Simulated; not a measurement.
# Ru3C: a trial structure relaxed, part 2 of 2

Aim: relax a trial structure of Ru3C and see where it ends.

DFT PBE, scalar-relativistic, plane waves, PAW. The steps go on from the part before.

### 4 Full relaxation

The end of the coarse run is made exact in the group found at a tolerance of 0.06 Å and reduced to its primitive cell.

input.yaml

```yaml
crystal:
  lattice:
    - [3.6854805734, 0.0, 0.0]
    - [0.0, 3.6854805734, 0.0]
    - [0.0, 0.0, 3.6854805734]
  atoms:
    - { symbol: Ru, position: [0.0, 0.5, 0.5] }
    - { symbol: Ru, position: [0.5, 0.0, 0.5] }
    - { symbol: Ru, position: [0.5, 0.5, 0.0] }
    - { symbol: C, position: [0.0, 0.0, 0.0] }
basis:
  ecutwfc: 420
kpoints:
  mp_grid: { grid: [12, 12, 12] }
hamiltonian:
  xc: pbe
scf:
  occupations: { method: gaussian, width: 0.1 }
output:
  forces: true
  stress: true
  eigenvalues: true
relax:
  adjacent_minimum: "off"
  f_tol: 0.01
  max_steps: 80
  cell: { stress_tol: 0.05 }
```

Command:

```
> dft run input.yaml --threads 1 --pin off --max-ram 2048MiB --backend cpu --events-out ev --progress --plain --runs-dir out
```

Output (excerpt; [...] marks lines left out):

```text
Warning: RAYON_NUM_THREADS=1 ignored (pool sized by the plan → 1); use --threads N
[...]
Pseudopotentials: kind: paw
Pseudopotential: Ru, paw, valence charge 16, recommended cutoff 420 eV (normal), Ru.paw
Pseudopotential: C, paw, valence charge 4, recommended cutoff 420 eV (normal), C.paw
Functional definition: PBE
[...]
Crystal: 4 atoms, lattice volume = 50.059 Å³
Basis set: ecut = 420 eV, 949 PW (Γ), exchange–correlation on 50×50×50 points (8 copies of the dense FFT grid, shifted against one another)
Bands: 32, of which v1, the nominal top of the filled ones, is band 26 counted from 1 (25 counted from 0)
Symmetry: 48 space group operations
Space group: Pm-3m (ITA 221), of the structure as read, at distance tolerance 3.7e-5 Å
k-points: 84 of 1728
[...]
SCF iter   1: F=—  HF=-17881.200841 eV  |F-HF|=—  |Δ(HF+E_count)|=         —  Δρ=1.04e-2  dr2=5.83e-2  ethr=1.77e-3  ⟨swp⟩=5.1  Hψ=9481  notcnv=0
[...]
--- Stress (GPa, compression-positive) ---
       -0.001310       0.000000      -0.000000
        0.000000      -0.001310       0.000000
       -0.000000       0.000000      -0.001310
  P = ⅓ Tr σ = -0.0013 GPa (-0.013 kbar)
--- Band table (eV; the first three rows and the last of 84) ---
[...]
--- Relaxed structure (3 steps of the walk, 3 accepted, 1 SCFs on fresh bases) ---
  F+E_penalty+E_count = -17881.19273497 eV   max|allowed force component| = 1.236e-29 eV/Å   (the final SCF, on the basis selected at the relaxed cell)
  cell:  # Å, volume = 49.9660 Å³
    - [3.6831974202922786, -3.3101920919155616e-35, 3.209883240645393e-35]
    - [-3.3101920919155616e-35, 3.6831974202922786, 8.024708101613482e-36]
    - [8.024708101613482e-36, 0.0, 3.6831974202922786]
  atoms:
    - { symbol: Ru, position: [2.993903622597082e-35, 0.5, 0.5] }
    - { symbol: Ru, position: [0.5, -1.9052113961974155e-35, 0.5] }
    - { symbol: Ru, position: [0.5, 0.5, -4.3547689055858893e-36] }
    - { symbol: C, position: [-6.586587969724351e-35, 2.8850343999577563e-35, 4.354768905593811e-36] }
```

Run time: 26 s. Hardware: 1 thread of Arm Neoverse V2, shared host; peak memory 0.38 GiB.

Relaxation path:

```
step  energy from step 1 (eV/cell)  largest force component (eV/Å)  pressure (GPa)  volume (Å³)
   1                        0.0000                          0.0000           -0.47        50.06
   2                       -0.0002                          0.0000            0.31        49.91
   3                       -0.0002                          0.0000            0.00        49.97
   4                       -0.0002                          0.0000            0.00        49.97
```

Step 1 is the start. Step 4 repeats the geometry before it on a plane-wave basis chosen anew for that cell, so its energy need not be comparable with the rows above.

|  | before | after | change |
| --- | --- | --- | --- |
| a (Å) | 3.685 | 3.683 | -0.1 % |
| b (Å) | 3.685 | 3.683 | -0.1 % |
| c (Å) | 3.685 | 3.683 | -0.1 % |
| volume (Å³/atom) | 12.51 | 12.49 | -0.2 % |
| shortest distance (Å) | 2.606 | 2.604 | -0.1 % |
| space group (0.01 Å) | Pm-3m | Pm-3m | same |

Forces and stress were held to the start's 48 operations: a distortion of lower symmetry was not tested.

### 5 Variant: scf.algorithm direct_min

input.yaml

```yaml
crystal:
  lattice:
    - [3.6831974203, 0.0, 0.0]
    - [0.0, 3.6831974203, 0.0]
    - [0.0, 0.0, 3.6831974203]
  atoms:
    - { symbol: Ru, position: [0.0, 0.5, 0.5] }
    - { symbol: Ru, position: [0.5, 0.0, 0.5] }
    - { symbol: Ru, position: [0.5, 0.5, 0.0] }
    - { symbol: C, position: [0.0, 0.0, 0.0] }
basis:
  ecutwfc: 420
kpoints:
  mp_grid: { grid: [12, 12, 12] }
hamiltonian:
  xc: pbe
scf:
  occupations: { method: gaussian, width: 0.1 }
  algorithm: direct_min
output:
  forces: true
  eigenvalues: true
  stress: true
```

Command:

```
> dft run input.yaml --threads 1 --pin off --max-ram 2048MiB --backend cpu --events-out ev --progress --plain --runs-dir out
```

Output (excerpt; [...] marks lines left out):

```text
Warning: RAYON_NUM_THREADS=1 ignored (pool sized by the plan → 1); use --threads N
[...]
[... 4 set-up lines as earlier in the session ...]
[...]
Crystal: 4 atoms, lattice volume = 49.966 Å³
Basis set: ecut = 420 eV, 949 PW (Γ), exchange–correlation on 50×50×50 points (8 copies of the dense FFT grid, shifted against one another)
Bands: 32, of which v1, the nominal top of the filled ones, is band 26 counted from 1 (25 counted from 0)
[... 2 set-up lines as earlier in the session ...]
k-points: 84 of 1728
[...]
SCF iter   1: F=—  HF=-17881.201426 eV  |F-HF|=—  |Δ(HF+E_count)|=         —  Δρ=1.05e-2  dr2=5.96e-2  ethr=1.77e-3  ⟨swp⟩=5.0  Hψ=9864  notcnv=0
[...]
SCF iter   8: F=-17881.192735 eV  HF=-17881.192735 eV  |F-HF|=1.16e-8  |Δ(HF+E_count)|=   1.19e-8  Δρ=4.77e-6  dr2=1.33e-8  ethr=1.07e-10  ⟨swp⟩=3.0  Hψ=5930  notcnv=0
[...]
SCF converged after 8 iterations
Stability not checked: this state was not tested for a lower state beside it, because a direct minimisation reached the state, and no test of it is asked (direct_minimisation; see scf.lower_state_search)
Free energy (F): -17881.192735 eV
[...]
E sigma→0 (E₀):  -17881.173932 eV
Entropy (-TS):   -0.037606 eV (-9.402 meV/atom)
Fermi energy:    20.664191 eV
[...]
--- Forces (eV/Å), atoms counted from 1 ---
  atom   1  Ru     0.00000000     0.00000000    -0.00000000
  atom   2  Ru     0.00000000    -0.00000000    -0.00000000
  atom   3  Ru     0.00000000    -0.00000000     0.00000000
  atom   4  C      0.00000000    -0.00000000    -0.00000000
[...]
--- Stress (GPa, compression-positive) ---
       -0.001381      -0.000000       0.000000
       -0.000000      -0.001381       0.000000
        0.000000       0.000000      -0.001381
  P = ⅓ Tr σ = -0.0014 GPa (-0.014 kbar)
--- Band table (eV; the first three rows and the last of 84) ---
[...]
```

Wall time 38 s (1 thread of Arm Neoverse V2, shared host); peak memory 0.59 GiB.

| run | ending | energy change | pressure (GPa) | gap (eV) | force (eV/Å) | cycles | time |
| --- | --- | --- | --- | --- | --- | --- | --- |
| step 4 | converged | 0 | 0.0 | 0.00 | 0.00 | - | 26 s |
| variant | converged | 0.0 meV/atom | 0.0 | 0.00 | 0.00 | 8 | 38 s |

Same state: the changed solver leaves the energy within 0.5 meV/atom.

### 6 Summary of results

What follows sums up all 2 parts. Changes of volume or cell count from the first structure of part 1.

```
                              quantity                                                                      value
symmetry at the end (tolerance 0.05 Å)                                                space group Pm-3m (No. 221)
                     conventional cell  a = 3.683 Å, b = 3.683 Å, c = 3.683 Å, α = 90.00°, β = 90.00°, γ = 90.00°
                                volume                                                              12.49 Å³/atom
              energy over the elements                                                              +1.46 eV/atom
                       gap on the mesh                                                               none (metal)
```

What this shows: The space group Pm-3m (No. 221) is kept, and the volume per atom grows by 6.8 % from the first guess. With a positive formation energy it can't be a ground state. No finished test with a distortion of lower symmetry is shown, so the end may be a saddle point.
